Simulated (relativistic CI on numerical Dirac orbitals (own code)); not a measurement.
# Mc LXXIII (Mc⁷²⁺): levels and lines

Aim: the low levels of Mc⁷²⁺, their labels and the strongest lines; further runs change one setting each.

Program: relativistic CI on numerical Dirac orbitals (own code) version 4. Level of theory: Dirac-Coulomb-Breit CI, KLI orbitals optimised for each configuration, model QED (radiative potential, 1s self-energy scaled to tabulated hydrogen-like ionisation energies). These are calculated values, not measurements, unless marked.

## (1) The atom as given

```
ion                       : Mc⁷²⁺ (Mc LXXIII)
nuclear charge            : 115
electrons                 : 43
isotope                   : A = 290
first configuration typed : [Kr] 4d7
```

The outer shells:

first configuration typed
```
[Kr] core
4d [↑↓][↑↓][↑ ][↑ ][↑ ]
```

## (2) Base run

Settings of the run:

```ini
atom Mc  Z=115  charge=72  electrons=43
nucleus A=290  rms_radius_fm=6.1036
hamiltonian dirac-coulomb  breit=on  qed=on  c_scale=1
orbitals kli  potential=per-configuration
slater_scale 1
correlation none
mixing on
configurations
  [Kr] 4d7
  [Kr] 4d6 4f
  [Ar] 3d10 4s2 4p5 4d8
  [Ar] 3d10 4s2 4p5 4d7 4f
  [Ar] 3d10 4s 4p6 4d8
  [Ar] 3d10 4s 4p6 4d7 4f
  [Kr] 4d6 5s
  [Kr] 4d5 4f 5s
  [Kr] 4d6 5p
  [Ar] 3d10 4s2 4p5 4d7 5s
  [Kr] 4d6 5f
  [Kr] 4d5 5s 5p
  [Kr] 4d6 6s
  [Ar] 3d10 4p6 4d8 4f
  [Ar] 3d10 4s 4p6 4d7 5s
  [Ar] 3d10 4p6 4d9
  [Ar] 3d10 4p5 4d10
  [Ar] 3d10 4p5 4d9 4f
  [Kr] 4d5 5s2
  [Kr] 4d4 4f 5s2
  [Ar] 3d10 4s2 4p5 4d5 4f 5s2
  [Ar] 3d10 4s 4p6 4d5 4f 5s2
  [Ar] 3d10 4p6 4d8 5s
  [Ar] 3d10 4p5 4d9 5s
  [Ar] 3d10 4p5 4d8 4f 5s
  [Ar] 3d10 4p6 4d7 5s2
  [Ar] 3d10 4p6 4d6 4f 5s2
  [Ar] 3d10 4p5 4d8 5s2
  [Ar] 3d10 4p5 4d7 4f 5s2
end
```

Launch:

```sh
$ python run_levels.py task.json out
```

The settings of every run stand in task.json; they run in order.

Main fields of the result record, rounded:

```text
status: converged
levels [i, E_cm, J2, conf, term, w_term, jj, w_jj, g, tau_s, A_per_gI_MHz, B_per_Q_MHz]:
  - [0, 0, 9, "4s2 4p6 4d7", "4F", 0.5095, "4d5/2^3", 0.9945, 1.196, "-", 5.901e+04, 4910]
  - [1, 81273.734, 3, "4s2 4p6 4d7", "2P", 0.4854, "4d5/2^3", 0.9949, 1.194, "-", 5.861e+04, -13.25]
  - [2, 137530.73, 5, "4s2 4p6 4d7", "2D", 0.5306, "4d5/2^3", 0.9936, 1.196, 0.1243, 5.913e+04, 3358]
  - [3, 1397839.5, 7, "4s2 4p6 4d7", "4F", 0.7988, "4d3/2^3 4d5/2^4", 0.9953, 1.159, 1.464e-08, 6.872e+04, 4.518e+04]
  - [4, 1434803.1, 9, "4s2 4p6 4d7", "4F", 0.4153, "4d3/2^3 4d5/2^4", 0.9946, 1.114, 2.742e-08, 7.919e+04, -1.822e+04]
  - [5, 1461710.1, 3, "4s2 4p6 4d7", "4P", 0.3812, "4d3/2^3 4d5/2^4", 0.996, 1.055, 1.533e-08, 9.384e+04, 1.174e+05]
  - [6, 1474885.4, 5, "4s2 4p6 4d7", "4P", 0.5487, "4d3/2^3 4d5/2^4", 0.994, 1.363, 2.647e-08, 1.177e+04, -1.152e+05]
  - [7, 1481480.9, 1, "4s2 4p6 4d7", "2P", 0.5187, "4d3/2^3 4d5/2^4", 0.9962, 1.614, 2.236e-08, -5.568e+04, "-"]
  - [8, 1486351.9, 11, "4s2 4p6 4d7", "2H", 0.9959, "4d3/2^3 4d5/2^4", 0.9959, 1.077, 3.171e-07, 9.055e+04, -2.524e+05]
  - [9, 1536964.7, 7, "4s2 4p6 4d7", "2F", 0.6402, "4d3/2^3 4d5/2^4", 0.9946, 1.047, 1.28e-07, 9.704e+04, -5.724e+04]
  - [10, 1553974.5, 5, "4s2 4p6 4d7", "2F", 0.5366, "4d3/2^3 4d5/2^4", 0.9943, 1.027, 6.171e-08, 1.01e+05, 3.737e+04]
  - [11, 1680029.7, 3, "4s2 4p6 4d7", "2D", 0.8838, "4d3/2^3 4d5/2^4", 0.9954, 0.8133, 5.044e-08, 1.628e+05, -1.756e+05]
  - [12, 2838673.9, 5, "4s2 4p6 4d7", "4F", 0.708, "4d3/2^2 4d5/2^5", 0.9956, 1.07, 8.545e-09, 9.405e+04, 8.407e+04]
  - [13, 2866048.7, 3, "4s2 4p6 4d7", "4P", 0.3717, "4d3/2^2 4d5/2^5", 0.9958, 1.13, 9.908e-09, 7.492e+04, 9931]
  - [14, 2893526.8, 9, "4s2 4p6 4d7", "2H", 0.5418, "4d3/2^2 4d5/2^5", 0.9963, 1.003, 1.619e-08, 1.106e+05, -1.38e+05]
  - [15, 2902336.2, 1, "4s2 4p6 4d7", "4P", 0.519, "4d3/2^2 4d5/2^5", 0.9967, 1.698, 1.32e-08, -9.174e+04, "-"]
  - [16, 2906882.7, 7, "4s2 4p6 4d7", "2G", 0.4848, "4d3/2^2 4d5/2^5", 0.9943, 1.022, 1.612e-08, 1.062e+05, -6.818e+04]
  - [17, 3063361.6, 5, "4s2 4p6 4d7", "2D", 0.6208, "4d3/2^2 4d5/2^5", 0.9949, 1.163, 1.434e-08, 6.415e+04, -2.337e+05]
  - [18, 3131532.5, 9, "4s2 4p6 4d6 4f", "4G*", 0.2178, "4d5/2^2 4f5/2", 0.9934, 1.072, 5.456e-11, 5.154e+04, 2347]
  - [19, 3176295.5, 11, "4s2 4p6 4d6 4f", "4H*", 0.2063, "4d5/2^2 4f5/2", 0.9783, 1.093, 2.532e-10, 5.074e+04, 7.809e+04]
  - [20, 3176474.3, 7, "4s2 4p6 4d6 4f", "4F*", 0.2079, "4d5/2^2 4f5/2", 0.9912, 1.128, 2.933e-11, 5.474e+04, -1.118e+04]
  - [21, 3198898.7, 5, "4s2 4p6 4d6 4f", "4D*", 0.193, "4d5/2^2 4f5/2", 0.9891, 1.194, 5.998e-11, 5.682e+04, -4.141e+04]
  - [22, 3205274.3, 3, "4s2 4p6 4d6 4f", "4D*", 0.2454, "4d5/2^2 4f5/2", 0.9929, 1.081, 3.838e-10, 5.192e+04, -823.2]
  - [23, 3208380.7, 1, "4s2 4p6 4d6 4f", "4D*", 0.5448, "4d5/2^2 4f5/2", 0.9875, 0.3641, 5.278e-11, 4560, "-"]
  - [24, 3229198.5, 13, "4s2 4p6 4d6 4f", "2I*", 0.2535, "4d5/2^2 4f5/2", 0.9906, 1.066, 2.554e-05, 5.014e+04, 1.381e+05]
  - "... 375 more rows left out ..."
lines, the strongest and those to the lowest levels [upper, lower, type, S_au, A_per_s, branching]:
  - [3, 0, "M1", 6.62, 6.097e+07, 0.8926]
  - [3, 2, "M1", 1.081, 7.294e+06, 0.1068]
  - [4, 0, "M1", 4.564, 3.636e+07, 0.9969]
  - [5, 1, "M1", 1.72, 3.051e+07, 0.4678]
  - [5, 2, "M1", 2.213, 3.465e+07, 0.5313]
  - [6, 1, "M1", 1.508, 1.835e+07, 0.4857]
  - [6, 2, "M1", 1.782, 1.916e+07, 0.5072]
  - [7, 1, "M1", 1.202, 4.449e+07, 0.995]
  - [8, 0, "M1", 0.4162, 3.072e+06, 0.9743]
  - [8, 0, "E2", 0.001189, 8.047e+04, 0.02552]
  - [9, 0, "M1", 0.1651, 2.022e+06, 0.2587]
  - [9, 0, "E2", 0.001371, 1.646e+05, 0.02106]
  - [9, 2, "M1", 0.6049, 5.589e+06, 0.7153]
  - [10, 1, "M1", 0.1486, 2.134e+06, 0.1317]
  - [10, 2, "M1", 1.086, 1.387e+07, 0.8561]
  - [11, 1, "M1", 0.1792, 4.939e+06, 0.2491]
  - [11, 2, "M1", 0.5933, 1.468e+07, 0.7406]
  - [30, 0, "M2", 8.879e-05, 4.471e+05, 0.2262]
n_levels_all: 10512
total_energy [Ha]: -46215.220967
configurations [conf, odd, states, E_av_cm, breit_Ha, qed_Ha, corr_Ha]:
  - ["4s2 4p6 4d7", 0, 120, 1.80881e+06, 85.42, 62.53, "-"]
  - ["4s2 4p6 4d6 4f", 1, 2940, 5.83928e+06, 85.27, 62.52, "-"]
  - ["4s2 4p5 4d8", 1, 270, 8.40805e+06, 85.18, 62.45, "-"]
  - ["4s2 4p5 4d7 4f", 0, 10080, 1.24028e+07, 85.04, 62.44, "-"]
  - ["4s 4p6 4d8", 0, 90, 1.6035e+07, 85.18, 62.22, "-"]
  - ["4s 4p6 4d7 4f", 1, 3360, 2.00296e+07, 85.04, 62.21, "-"]
  - ["4s2 4p6 4d6 5s", 0, 420, 1.33876e+07, 85.4, 62.66, "-"]
  - ["4s2 4p6 4d5 4f 5s", 1, 7056, 1.74093e+07, 85.26, 62.65, "-"]
  - ["4s2 4p6 4d6 5p", 1, 1260, 1.67733e+07, 85.4, 62.56, "-"]
  - ["4s2 4p5 4d7 5s", 1, 1440, 1.99662e+07, 85.16, 62.59, "-"]
  - ["4s2 4p6 4d6 5f", 1, 2940, 2.16408e+07, 85.24, 62.53, "-"]
  - ["4s2 4p6 4d5 5s 5p", 1, 3024, 2.84238e+07, 85.39, 62.7, "-"]
  - ["4s2 4p6 4d6 6s", 0, 420, 2.52455e+07, 85.3, 62.6, "-"]
  - ["4p6 4d8 4f", 1, 630, 3.4296e+07, 84.8, 61.9, "-"]
  - "... 15 more rows left out ..."
radial 4s2 4p6 4d7 [Ha, bohr]: {"<r^-3>(4d)": 1207.2, "<r^1>(4d)": 0.22846, "<r^2>(4d)": 0.059928, "<r^4>(4d)": 0.0052523, "F2(4d,4d)": 1.9703, "F4(4d,4d)": 1.3409, "zeta(4d)": 2.5841}
radial 4s2 4p6 4d6 4f [Ha, bohr]: {"<r^-3>(4d)": 1205.9, "<r^1>(4d)": 0.22858, "<r^2>(4d)": 0.059989, "<r^4>(4d)": 0.0052629, "F2(4d,4d)": 1.9695, "F4(4d,4d)": 1.3404, "zeta(4d)": 2.5822, "<r^-3>(4f)": 270.65, "<r^1>(4f)": 0.20843, "<r^2>(4f)": 0.048935, "<r^4>(4f)": 0.0036751, "<r^6>(4f)": 0.00039268, "F2(4d,4f)": 1.9993, "F4(4d,4f)": 1.2914, "G1(4d,4f)": 1.889, "G3(4d,4f)": 1.3474, "G5(4d,4f)": 1.0039, "zeta(4f)": 0.58902}
ionisation_energy [eV]: 5548.03
```

Run time: 15 s. Hardware: 1 thread of Arm Neoverse V1, shared host.

Lowest levels:

```tsv
level	energy (eV)	LS purity (%)	jj purity (%)	radiative lifetime (s)
4d7 [4d5/2^3] J=9/2	0.00	51	99	-
4d7 [4d5/2^3] J=3/2	10.08	49	99	-
4d7 [4d5/2^3] J=5/2	17.05	53	99	0.12
4d7 4F7/2	173.31	80	100	1.5e-08
4d7 [4d3/2^3 4d5/2^4] J=9/2	177.89	42	99	2.7e-08
4d7 [4d3/2^3 4d5/2^4] J=3/2	181.23	38	100	1.5e-08
4d7 [4d3/2^3 4d5/2^4] J=5/2	182.86	55	99	2.6e-08
4d7 [4d3/2^3 4d5/2^4] J=1/2	183.68	52	100	2.2e-08
4d7 2H11/2	184.28	100	100	3.2e-07
4d7 [4d3/2^3 4d5/2^4] J=7/2 (ii)	190.56	64	99	1.3e-07
4d7 [4d3/2^3 4d5/2^4] J=5/2 (ii)	192.67	54	99	6.2e-08
4d7 2D3/2	208.30	88	100	5e-08
4d7 [4d3/2^2 4d5/2^5] J=5/2	351.95	71	100	8.5e-09
4d7 [4d3/2^2 4d5/2^5] J=3/2	355.34	37	100	9.9e-09
```

Where the configurations lie:

```tsv
configuration	levels among the lowest 60	parity	lowest (eV)	highest (eV)
4d7	19	even	0.00	536.51
4d6 4f	32	odd	388.26	563.00
4p5 4d8	9	odd	522.57	554.85
```

The strongest allowed lines among the lowest 400 of 10512 levels, ranked by gA:

```tsv
upper	lower	wavelength (nm)	A (1/s)
4d6 4f 2I°13/2 (vii)	4d7 2H11/2	2.019	9.55e+12
4d6 4f [4d3/2^3 4d5/2^3 4f5/2] J=11/2° (vii)	4d7 [4d5/2^3] J=9/2	2.004	9.24e+12
4d6 4f [4d3/2^3 4d5/2^3 4f5/2] J=5/2° (xi)	4d7 [4d5/2^3] J=5/2	1.976	1.44e+13
4d6 4f 4F°9/2 + 2G° (v)	4d7 [4d5/2^3] J=9/2	1.977	8.4e+12
4d6 4f [4d3/2^2 4d5/2^4 4f5/2] J=11/2° (vi)	4d7 [4d3/2^3 4d5/2^4] J=9/2	2.034	6.26e+12
4d6 4f 2H°11/2 + 4G° (viii)	4d7 2H11/2	2.012	5.82e+12
4d6 4f [4d3/2^2 4d5/2^4 4f5/2] J=9/2° (viii)	4d7 4F7/2	2.015	6.73e+12
4d6 4f [4d3/2^3 4d5/2^3 4f5/2] J=7/2° (x)	4d7 [4d5/2^3] J=9/2	1.963	8.42e+12
4d6 4f [4d3/2^3 4d5/2^3 4f7/2] J=9/2° (ii)	4d7 [4d5/2^3] J=9/2	1.979	6.67e+12
4d6 4f [4d3/2^3 4d5/2^3 4f5/2] J=7/2° (xi)	4d7 [4d5/2^3] J=5/2	1.987	7.91e+12
```

(Part 1 of 2 ends here.)
